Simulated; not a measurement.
# AlGa2: further runs on a relaxed guess, part 3 of 3

The task, for AlGa2: see whether it has a gap, which orbitals make up the states near it and how charge is shared, tighten the relaxation, compute its phonons and get its elastic tensor.

DFT PBE, scalar-relativistic, plane waves, PAW. Earlier steps stand in the parts before.

## 6. Strained cells: the elastic tensor

Contents of input.yaml:

```yaml
crystal:
  lattice:
    - [4.7639278994, 0.0, 0.0]
    - [-2.3819639497, 4.1256825827, 0.0]
    - [0.0, 0.0, 2.7816535578]
  atoms:
    - { symbol: Al, position: [0.0, 0.0, 0.0] }
    - { symbol: Ga, position: [0.3333333333, 0.6666666667, 0.5] }
    - { symbol: Ga, position: [0.6666666667, 0.3333333333, 0.5] }
basis:
  ecutwfc: 420
kpoints:
  mp_grid: { grid: [12, 12, 16] }
hamiltonian:
  xc: pbe
scf:
  occupations: { method: fermi_dirac, width: 0.15 }
output:
  forces: true
  stress: true
  eigenvalues: true
elastic:
  mode: relaxed_ion
  amplitude: 0.005
  stencil: two_point
```

On the command line:

```sh
$ dft run input.yaml --threads 1 --pin off --max-ram 2048MiB --backend cpu --events-out ev --progress --plain --runs-dir out
```

What it wrote:

```text
Warning: RAYON_NUM_THREADS=1 ignored (pool sized by the plan → 1); use --threads N
band count auto-derived: 20 (N_el = 29.0; filled up to band 15; 19 by the electrons, moments and atoms)
Engine: dft, aarch64-unknown-linux-gnu
Pseudopotentials: kind: paw
Pseudopotential: Al, paw, valence charge 3, recommended cutoff 420 eV (normal), Al.paw
Pseudopotential: Ga, paw, valence charge 13, recommended cutoff 420 eV (normal), Ga.paw
Functional definition: PBE
  parameter kappa = 0.804
  parameter beta = 0.06672455060314922
  exchange = pbe_x(kappa = kappa, mu = beta*pi^2/3)
  correlation = pbe_c(beta = beta)
Crystal: 3 atoms, lattice volume = 54.672 Å³
Basis set: ecut = 420 eV, 1047 PW (Γ), exchange–correlation on 72×72×40 points (8 copies of the dense FFT grid, shifted against one another)
Bands: 20, of which v1, the nominal top of the filled ones, is band 15 counted from 1 (14 counted from 0)
Symmetry: 24 space group operations
Space group: P6/mmm (ITA 191), of the structure as read, at distance tolerance 3.8e-5 Å
k-points: 171 of 2304
Non-local potential: Al, projectors of the file, l = 0: 2, l = 1: 2, l = 2: 1
Non-local potential: Ga, projectors of the file, l = 0: 2, l = 1: 2, l = 2: 3, l = 3: 1
PAW form: soft (Blöchl's): semilocal exchange-correlation on the pseudo side does not see the compensation charge
PAW one-centre angular grid: Al, 110 points (default); XC on 64 Gauss nodes
PAW one-centre angular grid: Ga, 590 points (default); XC on 64 Gauss nodes
Initial density: superposition of atomic densities (neutral atoms: chi_scale 0, normalization atom), corrected by the library's trained network
Initial wavefunctions: pseudopotential atomic-orbital guess
Functional: x = pbe(κ = 0.804, μ = 0.2195149727645171), c = pbe(β = 0.06672455060314922)
SCF iter   1: F=—  HF=-8103.340929 eV  |F-HF|=—  |Δ(HF+E_count)|=         —  Δρ=1.70e-3  dr2=1.60e-3  ethr=1.77e-3  ⟨swp⟩=5.2  Hψ=15621  notcnv=0
preconditioner: auto → none  [metal: Δε(μ)=0.024 eV  Ē_g=15.774 eV  σ=0.150 eV  W_gap=0.04  n_scr=8 (ndim 8)  ℏωp=27.0 eV  f_vac=0.000  D(μ)=1.30/eV (n_scr^D=6)  sad-step TF]
SCF iter   2: F=—  HF=-8103.340115 eV  |F-HF|=—  |Δ(HF+E_count)|=   8.14e-4  Δρ=1.06e-3  dr2=5.73e-4  ethr=5.52e-6  ⟨swp⟩=2.0  Hψ=6527  notcnv=0
SCF iter   3: F=—  HF=-8103.339986 eV  |F-HF|=—  |Δ(HF+E_count)|=   1.29e-4  Δρ=3.96e-4  dr2=7.48e-5  ethr=1.98e-6  ⟨swp⟩=2.0  Hψ=5139  notcnv=0
SCF iter   4: F=—  HF=-8103.340014 eV  |F-HF|=—  |Δ(HF+E_count)|=   2.78e-5  Δρ=1.03e-4  dr2=7.65e-6  ethr=2.58e-7  ⟨swp⟩=2.0  Hψ=4165  notcnv=0
SCF iter   5: F=—  HF=-8103.340012 eV  |F-HF|=—  |Δ(HF+E_count)|=   2.21e-6  Δρ=3.76e-5  dr2=5.44e-7  ethr=2.64e-8  ⟨swp⟩=2.0  Hψ=5869  notcnv=0
SCF iter   6: F=—  HF=-8103.340011 eV  |F-HF|=—  |Δ(HF+E_count)|=   9.50e-7  Δρ=1.57e-5  dr2=6.66e-8  ethr=1.87e-9  ⟨swp⟩=2.0  Hψ=5911  notcnv=0
SCF iter   7: F=—  HF=-8103.340011 eV  |F-HF|=—  |Δ(HF+E_count)|=   3.48e-8  Δρ=7.44e-6  dr2=1.59e-8  ethr=2.30e-10  ⟨swp⟩=2.0  Hψ=5127  notcnv=0
SCF iter   8: F=—  HF=-8103.340011 eV  |F-HF|=—  |Δ(HF+E_count)|=   1.03e-8  Δρ=1.48e-6  dr2=6.26e-10  ethr=5.49e-11  ⟨swp⟩=2.0  Hψ=5205  notcnv=0
SCF iter   9: F=—  HF=-8103.340011 eV  |F-HF|=—  |Δ(HF+E_count)|=  4.03e-10  Δρ=2.20e-7  dr2=1.23e-11  ethr=2.16e-12  ⟨swp⟩=2.0  Hψ=5840  notcnv=0
SCF iter  10: F=-8103.340011 eV  HF=-8103.340011 eV  |F-HF|=1.82e-12  |Δ(HF+E_count)|=  1.09e-11  Δρ=9.91e-9  dr2=5.62e-14  ethr=1.00e-12  ⟨swp⟩=3.6  Hψ=14950  notcnv=0
the search or the solves at the SCF's close seem to have found levels that the self-consistency loop had missed (the run counts 1). By its estimate they hold under 1e-12 electrons; where the run keeps them, the occupations were computed again with them
SCF 1 converged in 10 iterations: F = -8103.340011 eV  dr2 = 5.62e-14
Crystal: 3 atoms, lattice volume = 54.399 Å³
Symmetry: 8 space group operations
k-points: 387 of 2304
Initial density: handed on by an earlier stage of this run
Initial wavefunctions: pseudopotential atomic-orbital guess (no wavefunctions were taken with the density)
iter 1 solved again at ethr=7.92e-5 eV; its pass at ethr=3.10e-3 eV (dr2=2.30e-2 eV) is discarded
SCF iter   1: F=—  HF=-8103.347929 eV  |F-HF|=—  |Δ(HF+E_count)|=         —  Δρ=1.27e-2  dr2=2.49e-2  ethr=7.92e-5  ⟨swp⟩=1.0  Hψ=45047  notcnv=0
preconditioner: auto → none  [metal: Δε(μ)=0.006 eV  Ē_g=15.585 eV  σ=0.150 eV  W_gap=0.01  n_scr=8 (ndim 8)  ℏωp=27.1 eV  f_vac=0.000  D(μ)=1.30/eV (n_scr^D=6)]
SCF iter   2: F=—  HF=-8103.340194 eV  |F-HF|=—  |Δ(HF+E_count)|=   7.74e-3  Δρ=4.15e-3  dr2=2.02e-3  ethr=7.92e-5  ⟨swp⟩=2.0  Hψ=12216  notcnv=0
SCF iter   3: F=—  HF=-8103.339585 eV  |F-HF|=—  |Δ(HF+E_count)|=   6.08e-4  Δρ=2.10e-3  dr2=5.58e-4  ethr=6.96e-6  ⟨swp⟩=2.0  Hψ=13403  notcnv=0
SCF iter   4: F=—  HF=-8103.339679 eV  |F-HF|=—  |Δ(HF+E_count)|=   9.31e-5  Δρ=3.92e-4  dr2=2.02e-5  ethr=1.93e-6  ⟨swp⟩=2.0  Hψ=13246  notcnv=0
SCF iter   5: F=—  HF=-8103.339755 eV  |F-HF|=—  |Δ(HF+E_count)|=   7.61e-5  Δρ=1.47e-4  dr2=1.33e-5  ethr=6.97e-8  ⟨swp⟩=2.0  Hψ=13437  notcnv=0
SCF iter   6: F=—  HF=-8103.339756 eV  |F-HF|=—  |Δ(HF+E_count)|=   1.27e-6  Δρ=1.44e-5  dr2=5.20e-8  ethr=4.60e-8  ⟨swp⟩=2.7  Hψ=12823  notcnv=0
SCF iter   7: F=—  HF=-8103.339757 eV  |F-HF|=—  |Δ(HF+E_count)|=   7.79e-7  Δρ=2.66e-6  dr2=1.06e-8  ethr=1.79e-10  ⟨swp⟩=2.7  Hψ=14126  notcnv=0
SCF iter   8: F=—  HF=-8103.339757 eV  |F-HF|=—  |Δ(HF+E_count)|=   3.56e-9  Δρ=5.75e-7  dr2=1.64e-10  ethr=3.66e-11  ⟨swp⟩=3.0  Hψ=14163  notcnv=0
SCF iter   9: F=—  HF=-8103.339757 eV  |F-HF|=—  |Δ(HF+E_count)|=  1.64e-11  Δρ=1.21e-7  dr2=3.41e-12  ethr=5.65e-13 (applied; sched 1.00e-12)  ⟨swp⟩=2.4  Hψ=11158  notcnv=0
SCF iter  10: F=-8103.339757 eV  HF=-8103.339757 eV  |F-HF|=9.09e-13  |Δ(HF+E_count)|=  5.46e-12  Δρ=1.21e-8  dr2=3.49e-14  ethr=1.00e-12  ⟨swp⟩=2.9  Hψ=31598  notcnv=0
SCF 2 converged in 10 iterations: F = -8103.339757 eV  dr2 = 3.49e-14
relax step   1: F+E_penalty+E_count = -8103.33975670 eV  Δ(F+E_penalty+E_count) = +0.000e0 eV  max|allowed force component| = 1.256e-2 eV/Å  Δτ_max = 0.0000 Å  (10 SCF iters, accepted)
Initial wavefunctions: those handed on with the density
iter 1 solved again at ethr=1.66e-8 eV; its pass at ethr=3.10e-3 eV (dr2=4.81e-6 eV) is discarded
SCF iter   1: F=—  HF=-8103.339764 eV  |F-HF|=—  |Δ(HF+E_count)|=         —  Δρ=1.26e-4  dr2=4.81e-6  ethr=1.66e-8  ⟨swp⟩=2.0  Hψ=35931  notcnv=0
preconditioner: auto → none  [metal: Δε(μ)=0.011 eV  Ē_g=15.777 eV  σ=0.150 eV  W_gap=0.02  n_scr=8 (ndim 8)  ℏωp=27.1 eV  f_vac=0.000  D(μ)=1.30/eV (n_scr^D=6)]
SCF iter   2: F=—  HF=-8103.339784 eV  |F-HF|=—  |Δ(HF+E_count)|=   1.93e-5  Δρ=5.81e-5  dr2=6.03e-7  ethr=1.66e-8  ⟨swp⟩=3.0  Hψ=13928  notcnv=0
SCF iter   3: F=—  HF=-8103.339783 eV  |F-HF|=—  |Δ(HF+E_count)|=   5.86e-7  Δρ=2.69e-5  dr2=1.09e-7  ethr=2.08e-9  ⟨swp⟩=1.6  Hψ=8338  notcnv=0
SCF iter   4: F=—  HF=-8103.339783 eV  |F-HF|=—  |Δ(HF+E_count)|=   2.20e-8  Δρ=9.31e-7  dr2=2.47e-10  ethr=3.76e-10  ⟨swp⟩=1.9  Hψ=12439  notcnv=0
SCF iter   5: F=—  HF=-8103.339783 eV  |F-HF|=—  |Δ(HF+E_count)|=  1.75e-10  Δρ=3.51e-7  dr2=1.18e-10  ethr=8.50e-13 (applied; sched 1.00e-12)  ⟨swp⟩=2.0  Hψ=13490  notcnv=0
SCF iter   6: F=—  HF=-8103.339783 eV  |F-HF|=—  |Δ(HF+E_count)|=  5.73e-11  Δρ=6.58e-8  dr2=3.18e-12  ethr=4.08e-13 (applied; sched 1.00e-12)  ⟨swp⟩=2.0  Hψ=13411  notcnv=0  defer=2
SCF iter   7: F=-8103.339783 eV  HF=-8103.339783 eV  |F-HF|=1.82e-12  |Δ(HF+E_count)|=  9.09e-13  Δρ=9.75e-9  dr2=3.30e-14  ethr=1.00e-12  ⟨swp⟩=2.7  Hψ=30502  notcnv=0
SCF 3 converged in 7 iterations: F = -8103.339783 eV  dr2 = 3.30e-14
relax step   2: F+E_penalty+E_count = -8103.33978325 eV  Δ(F+E_penalty+E_count) = -2.656e-5 eV  max|allowed force component| = 1.593e-3 eV/Å  Δτ_max = 0.0019 Å  (7 SCF iters, accepted)
SCF iter   1: F=—  HF=-8103.339764 eV  |F-HF|=—  |Δ(HF+E_count)|=         —  Δρ=1.83e-5  dr2=1.02e-7  ethr=3.50e-9  ⟨swp⟩=6.4  Hψ=38539  notcnv=0
preconditioner: auto → none  [metal: Δε(μ)=0.003 eV  Ē_g=15.776 eV  σ=0.150 eV  W_gap=0.00  n_scr=8 (ndim 8)  ℏωp=27.1 eV  f_vac=0.000  D(μ)=1.30/eV (n_scr^D=6)]
SCF iter   2: F=—  HF=-8103.339784 eV  |F-HF|=—  |Δ(HF+E_count)|=   1.92e-5  Δρ=8.48e-6  dr2=1.33e-8  ethr=3.52e-10  ⟨swp⟩=3.0  Hψ=17506  notcnv=0
SCF iter   3: F=—  HF=-8103.339784 eV  |F-HF|=—  |Δ(HF+E_count)|=  1.49e-10  Δρ=3.97e-6  dr2=2.39e-9  ethr=4.60e-11  ⟨swp⟩=1.7  Hψ=8413  notcnv=0
SCF iter   4: F=—  HF=-8103.339784 eV  |F-HF|=—  |Δ(HF+E_count)|=  4.91e-10  Δρ=2.99e-7  dr2=8.43e-11  ethr=8.25e-12  ⟨swp⟩=2.0  Hψ=13329  notcnv=0
SCF iter   5: F=—  HF=-8103.339784 eV  |F-HF|=—  |Δ(HF+E_count)|=  2.73e-11  Δρ=1.08e-7  dr2=5.06e-12  ethr=2.91e-13 (applied; sched 1.00e-12)  ⟨swp⟩=2.0  Hψ=13406  notcnv=0  defer=7
SCF iter   6: F=—  HF=-8103.339784 eV  |F-HF|=—  |Δ(HF+E_count)|=  1.82e-12  Δρ=2.84e-8  dr2=2.39e-13  ethr=1.74e-14 (applied; sched 1.00e-12)  ⟨swp⟩=2.0  Hψ=13090  notcnv=0  defer=12
SCF iter   7: F=-8103.339784 eV  HF=-8103.339784 eV  |F-HF|=0.00e0  |Δ(HF+E_count)|=    0.00e0  Δρ=5.88e-9  dr2=2.63e-14  ethr=1.00e-12  ⟨swp⟩=4.0  Hψ=25775  notcnv=0
SCF 4 converged in 7 iterations: F = -8103.339784 eV  dr2 = 2.63e-14
relax step   3: F+E_penalty+E_count = -8103.33978368 eV  Δ(F+E_penalty+E_count) = -4.314e-7 eV  max|allowed force component| = 8.960e-6 eV/Å  Δτ_max = 0.0003 Å  (7 SCF iters, accepted)
[... 27 lines left out ...]
relax step   1: F+E_penalty+E_count = -8103.33975013 eV  Δ(F+E_penalty+E_count) = +0.000e0 eV  max|allowed force component| = 1.209e-2 eV/Å  Δτ_max = 0.0000 Å  (10 SCF iters, accepted)
[... 10 lines left out ...]
relax step   2: F+E_penalty+E_count = -8103.33977614 eV  Δ(F+E_penalty+E_count) = -2.601e-5 eV  max|allowed force component| = 5.832e-4 eV/Å  Δτ_max = 0.0021 Å  (7 SCF iters, accepted)
SCF iter   1: F=—  HF=-8103.339756 eV  |F-HF|=—  |Δ(HF+E_count)|=         —  Δρ=6.99e-6  dr2=1.53e-8  ethr=5.07e-10  ⟨swp⟩=6.5  Hψ=38640  notcnv=0
SCF iter   2: F=—  HF=-8103.339776 eV  |F-HF|=—  |Δ(HF+E_count)|=   2.06e-5  Δρ=3.28e-6  dr2=2.49e-9  ethr=5.26e-11  ⟨swp⟩=3.0  Hψ=16995  notcnv=0
SCF iter   3: F=—  HF=-8103.339776 eV  |F-HF|=—  |Δ(HF+E_count)|=  1.11e-10  Δρ=1.58e-6  dr2=4.10e-10  ethr=8.58e-12  ⟨swp⟩=2.0  Hψ=8938  notcnv=0
SCF iter   4: F=—  HF=-8103.339776 eV  |F-HF|=—  |Δ(HF+E_count)|=  7.91e-11  Δρ=2.51e-7  dr2=3.18e-11  ethr=1.41e-12  ⟨swp⟩=2.5  Hψ=13557  notcnv=0
SCF iter   5: F=—  HF=-8103.339776 eV  |F-HF|=—  |Δ(HF+E_count)|=  1.00e-11  Δρ=5.12e-8  dr2=1.82e-12  ethr=1.10e-13 (applied; sched 1.00e-12)  ⟨swp⟩=2.0  Hψ=13412  notcnv=0  defer=7
SCF iter   6: F=-8103.339776 eV  HF=-8103.339776 eV  |F-HF|=0.00e0  |Δ(HF+E_count)|=  9.09e-13  Δρ=1.76e-8  dr2=8.98e-14  ethr=1.00e-12  ⟨swp⟩=2.5  Hψ=28998  notcnv=0
SCF 8 converged in 6 iterations: F = -8103.339776 eV  dr2 = 8.98e-14
relax step   3: F+E_penalty+E_count = -8103.33977620 eV  Δ(F+E_penalty+E_count) = -6.111e-8 eV  max|allowed force component| = 3.345e-6 eV/Å  Δτ_max = 0.0001 Å  (6 SCF iters, accepted)
iter 1 solved again at ethr=1.75e-12 eV; its pass at ethr=3.10e-3 eV (dr2=5.09e-10 eV) is discarded
SCF iter   1: F=—  HF=-8103.339756 eV  |F-HF|=—  |Δ(HF+E_count)|=         —  Δρ=8.99e-7  dr2=5.46e-10  ethr=1.75e-12  ⟨swp⟩=2.0  Hψ=37551  notcnv=0
SCF iter   2: F=—  HF=-8103.339776 eV  |F-HF|=—  |Δ(HF+E_count)|=   2.06e-5  Δρ=6.81e-7  dr2=6.50e-10  ethr=1.75e-12  ⟨swp⟩=3.0  Hψ=14362  notcnv=0
SCF iter   3: F=—  HF=-8103.339776 eV  |F-HF|=—  |Δ(HF+E_count)|=  1.38e-10  Δρ=3.71e-7  dr2=1.16e-10  ethr=1.75e-12  ⟨swp⟩=1.7  Hψ=8348  notcnv=0
SCF iter   4: F=—  HF=-8103.339776 eV  |F-HF|=—  |Δ(HF+E_count)|=  8.19e-12  Δρ=2.50e-7  dr2=4.50e-11  ethr=3.99e-13 (applied; sched 1.00e-12)  ⟨swp⟩=1.0  Hψ=7740  notcnv=0
SCF iter   5: F=—  HF=-8103.339776 eV  |F-HF|=—  |Δ(HF+E_count)|=  9.09e-13  Δρ=1.98e-7  dr2=2.66e-11  ethr=1.55e-13 (applied; sched 1.00e-12)  ⟨swp⟩=1.0  Hψ=7740  notcnv=0
SCF iter   6: F=—  HF=-8103.339776 eV  |F-HF|=—  |Δ(HF+E_count)|=  9.09e-13  Δρ=9.78e-8  dr2=6.46e-12  ethr=9.19e-14 (applied; sched 1.00e-12)  ⟨swp⟩=1.1  Hψ=7771  notcnv=0
SCF iter   7: F=—  HF=-8103.339776 eV  |F-HF|=—  |Δ(HF+E_count)|=  1.82e-12  Δρ=3.68e-8  dr2=8.94e-13  ethr=2.23e-14 (applied; sched 1.00e-12)  ⟨swp⟩=1.7  Hψ=8265  notcnv=0
SCF iter   8: F=—  HF=-8103.339776 eV  |F-HF|=—  |Δ(HF+E_count)|=  1.82e-12  Δρ=1.70e-8  dr2=1.96e-13  ethr=3.08e-15 (applied; sched 1.00e-12)  ⟨swp⟩=1.1  Hψ=7814  notcnv=0
SCF iter   9: F=-8103.339776 eV  HF=-8103.339776 eV  |F-HF|=0.00e0  |Δ(HF+E_count)|=  1.82e-12  Δρ=6.21e-9  dr2=2.53e-14  ethr=1.00e-12  ⟨swp⟩=3.8  Hψ=17734  notcnv=0
SCF 9 converged in 9 iterations: F = -8103.339776 eV  dr2 = 2.53e-14
Basis set: ecut = 420 eV, 1035 PW (Γ), exchange–correlation on 72×72×40 points (8 copies of the dense FFT grid, shifted against one another)
iter 1 solved again at ethr=2.85e-7 eV; its pass at ethr=3.10e-3 eV (dr2=8.27e-5 eV) is discarded
SCF iter   1: F=—  HF=-8103.339595 eV  |F-HF|=—  |Δ(HF+E_count)|=         —  Δρ=3.51e-4  dr2=8.95e-5  ethr=2.85e-7  ⟨swp⟩=2.0  Hψ=18219  notcnv=0  defer=2
preconditioner: auto → none  [metal: Δε(μ)=0.012 eV  Ē_g=15.775 eV  σ=0.150 eV  W_gap=0.02  n_scr=8 (ndim 8)  ℏωp=27.1 eV  f_vac=0.000  D(μ)=1.29/eV (n_scr^D=6)]
SCF iter   2: F=—  HF=-8103.339590 eV  |F-HF|=—  |Δ(HF+E_count)|=   4.83e-6  Δρ=1.48e-4  dr2=1.40e-5  ethr=2.85e-7  ⟨swp⟩=2.6  Hψ=5577  notcnv=0  defer=2
SCF iter   3: F=—  HF=-8103.339586 eV  |F-HF|=—  |Δ(HF+E_count)|=   3.78e-6  Δρ=5.80e-5  dr2=2.73e-6  ethr=4.83e-8  ⟨swp⟩=2.0  Hψ=5836  notcnv=0  defer=2
SCF iter   4: F=—  HF=-8103.339586 eV  |F-HF|=—  |Δ(HF+E_count)|=   4.68e-7  Δρ=1.05e-5  dr2=2.25e-8  ethr=9.41e-9  ⟨swp⟩=2.0  Hψ=5897  notcnv=0  defer=2
SCF iter   5: F=—  HF=-8103.339586 eV  |F-HF|=—  |Δ(HF+E_count)|=   4.36e-9  Δρ=3.03e-6  dr2=2.47e-9  ethr=7.76e-11  ⟨swp⟩=2.0  Hψ=5521  notcnv=0  defer=2
SCF iter   6: F=—  HF=-8103.339586 eV  |F-HF|=—  |Δ(HF+E_count)|=  9.00e-11  Δρ=5.49e-7  dr2=6.19e-11  ethr=8.51e-12  ⟨swp⟩=2.2  Hψ=5883  notcnv=0  defer=2
SCF iter   7: F=—  HF=-8103.339586 eV  |F-HF|=—  |Δ(HF+E_count)|=  3.27e-11  Δρ=3.85e-8  dr2=4.18e-13  ethr=2.14e-13 (applied; sched 1.00e-12)  ⟨swp⟩=1.9  Hψ=3905  notcnv=0  defer=2
SCF iter   8: F=-8103.339586 eV  HF=-8103.339586 eV  |F-HF|=1.82e-12  |Δ(HF+E_count)|=    0.00e0  Δρ=3.40e-9  dr2=2.50e-15  ethr=1.00e-12  ⟨swp⟩=4.0  Hψ=11611  notcnv=0
SCF 10 converged in 8 iterations: F = -8103.339586 eV  dr2 = 2.50e-15
iter 1 solved again at ethr=4.73e-9 eV; its pass at ethr=3.10e-3 eV (dr2=1.37e-6 eV) is discarded
SCF iter   1: F=—  HF=-8103.339329 eV  |F-HF|=—  |Δ(HF+E_count)|=         —  Δρ=3.42e-4  dr2=1.37e-6  ethr=4.73e-9  ⟨swp⟩=2.2  Hψ=17349  notcnv=0  defer=1
preconditioner: auto → none  [metal: Δε(μ)=0.032 eV  Ē_g=15.731 eV  σ=0.150 eV  W_gap=0.05  n_scr=8 (ndim 8)  ℏωp=27.0 eV  f_vac=0.000  D(μ)=1.32/eV (n_scr^D=6)]
SCF iter   2: F=—  HF=-8103.339560 eV  |F-HF|=—  |Δ(HF+E_count)|=   2.31e-4  Δρ=1.71e-4  dr2=3.41e-7  ethr=4.73e-9  ⟨swp⟩=1.0  Hψ=3417  notcnv=0  defer=1
SCF iter   3: F=—  HF=-8103.339625 eV  |F-HF|=—  |Δ(HF+E_count)|=   6.55e-5  Δρ=5.36e-6  dr2=2.34e-8  ethr=1.18e-9  ⟨swp⟩=1.0  Hψ=3416  notcnv=0  defer=1
SCF iter   4: F=—  HF=-8103.339625 eV  |F-HF|=—  |Δ(HF+E_count)|=   3.21e-9  Δρ=7.23e-7  dr2=1.94e-10  ethr=8.08e-11  ⟨swp⟩=2.0  Hψ=5922  notcnv=0  defer=1
SCF iter   5: F=—  HF=-8103.339625 eV  |F-HF|=—  |Δ(HF+E_count)|=  2.06e-10  Δρ=2.31e-7  dr2=6.20e-12  ethr=6.71e-13 (applied; sched 1.00e-12)  ⟨swp⟩=2.1  Hψ=5927  notcnv=0  defer=1
SCF iter   6: F=—  HF=-8103.339625 eV  |F-HF|=—  |Δ(HF+E_count)|=  9.55e-11  Δρ=3.45e-8  dr2=5.36e-13  ethr=2.14e-14 (applied; sched 1.00e-12)  ⟨swp⟩=2.1  Hψ=5791  notcnv=0  defer=3
SCF iter   7: F=-8103.339625 eV  HF=-8103.339625 eV  |F-HF|=2.73e-12  |Δ(HF+E_count)|=  2.73e-12  Δρ=9.12e-9  dr2=2.66e-14  ethr=1.00e-12  ⟨swp⟩=4.0  Hψ=11461  notcnv=0
SCF 11 converged in 7 iterations: F = -8103.339625 eV  dr2 = 2.66e-14
Symmetry: 4 space group operations
k-points: 632 of 2304
iter 1 solved again at ethr=1.59e-5 eV; its pass at ethr=3.10e-3 eV (dr2=4.61e-3 eV) is discarded
SCF iter   1: F=—  HF=-8103.341000 eV  |F-HF|=—  |Δ(HF+E_count)|=         —  Δρ=6.11e-3  dr2=4.56e-3  ethr=1.59e-5  ⟨swp⟩=1.4  Hψ=74339  notcnv=0
preconditioner: auto → none  [metal: Δε(μ)=0.010 eV  Ē_g=15.755 eV  σ=0.150 eV  W_gap=0.02  n_scr=8 (ndim 8)  ℏωp=27.0 eV  f_vac=0.000  D(μ)=1.30/eV (n_scr^D=6)]
SCF iter   2: F=—  HF=-8103.340080 eV  |F-HF|=—  |Δ(HF+E_count)|=   9.20e-4  Δρ=2.81e-3  dr2=8.74e-4  ethr=1.57e-5  ⟨swp⟩=1.0  Hψ=12641  notcnv=0
SCF iter   3: F=—  HF=-8103.340018 eV  |F-HF|=—  |Δ(HF+E_count)|=   6.22e-5  Δρ=1.16e-4  dr2=1.80e-6  ethr=3.01e-6  ⟨swp⟩=2.2  Hψ=19928  notcnv=0
SCF iter   4: F=—  HF=-8103.340043 eV  |F-HF|=—  |Δ(HF+E_count)|=   2.47e-5  Δρ=7.05e-5  dr2=2.11e-6  ethr=6.22e-9  ⟨swp⟩=2.0  Hψ=22127  notcnv=0
Step cancelled. What follows is not a result of the run: it is the report of the last solve that finished, which converged after 7 SCF iterations.
Free energy (F): -8103.339625 eV
Harris-Foulkes:  -8103.339625 eV  (|F-HF|=2.73e-12)
Internal energy: -8103.242599 eV  (E = F + TS)
E sigma→0 (E₀):  -8103.291112 eV
Entropy (-TS):   -0.097027 eV (-32.342 meV/atom)
Fermi energy:    9.073557 eV
--- Per-component energies (eV) ---
  E_band       = -73.053494
  E_kinetic    = 250.927697
  E_local      = -4092.045324  (includes V_loc(G=0)·N_el)
  E_nonlocal   = 855.303932
  E_hartree    = 1936.601009
  E_xc         = -178.016660
  E_vxc        = -144.681030  (∫ρ·V_xc dr)
  E_paw        = -4438.772174  (= ΣΔE_a)
  E_vpaw       = -815.760585  (= ΣTr[D̂ρ^β])
  E_aug_tail   = -0.000201  (compensation charges beyond the density's cutoff)
  E_ewald      = -2437.240877
  E_smearing   = -0.097027  (= −TS)
  E_closure    = -0.000000  (closes the sum)
  Σ components = -8103.339625   (vs F -8103.339625, Δ=0.00e0)
--- Forces (eV/Å), atoms counted from 1 ---
  atom   1  Al    -0.00000000    -0.00000000     0.00000000
  atom   2  Ga     0.00000000     0.00000000    -0.00000000
  atom   3  Ga    -0.00000000    -0.00000000     0.00000000
  max |Σ_I F_I| component: 4.63e-18 eV/Å
--- Stress (GPa, compression-positive) ---
       -0.193375       0.000000       0.000000
        0.000000      -0.193375       0.000000
        0.000000       0.000000      -0.443648
  P = ⅓ Tr σ = -0.2768 GPa (-2.768 kbar)
End of that report.
Error: SIGTERM received: cancelled by the caller after 4 completed SCF iterations
```

It took 3.4 min on 1 thread of Arm Neoverse V2, shared host.

Time ran out before the run ended; nothing from it is used below.

## 7. Summary of results

What follows sums up all 3 parts.

```
                 quantity                 value
                      gap          none (metal)
states at the Fermi level  1.36 per eV per cell
            Bader charges  Al +0.34, Ga -0.17 e
       optical modes at Γ        14 to 149 cm⁻¹
```

**Reading.** It comes out metallic. Of the projected weight within 0.25 eV of the Fermi level, the largest part is Ga 4p (51 %) and Al 3p (19 %). Charge transfer between the atoms is small (Bader charges up to 0.3 e). All optical modes at Γ are real, so no distortion that keeps the cell lowers the energy to second order; that says nothing of other wave vectors. For a metal these values are sensitive to the k mesh.
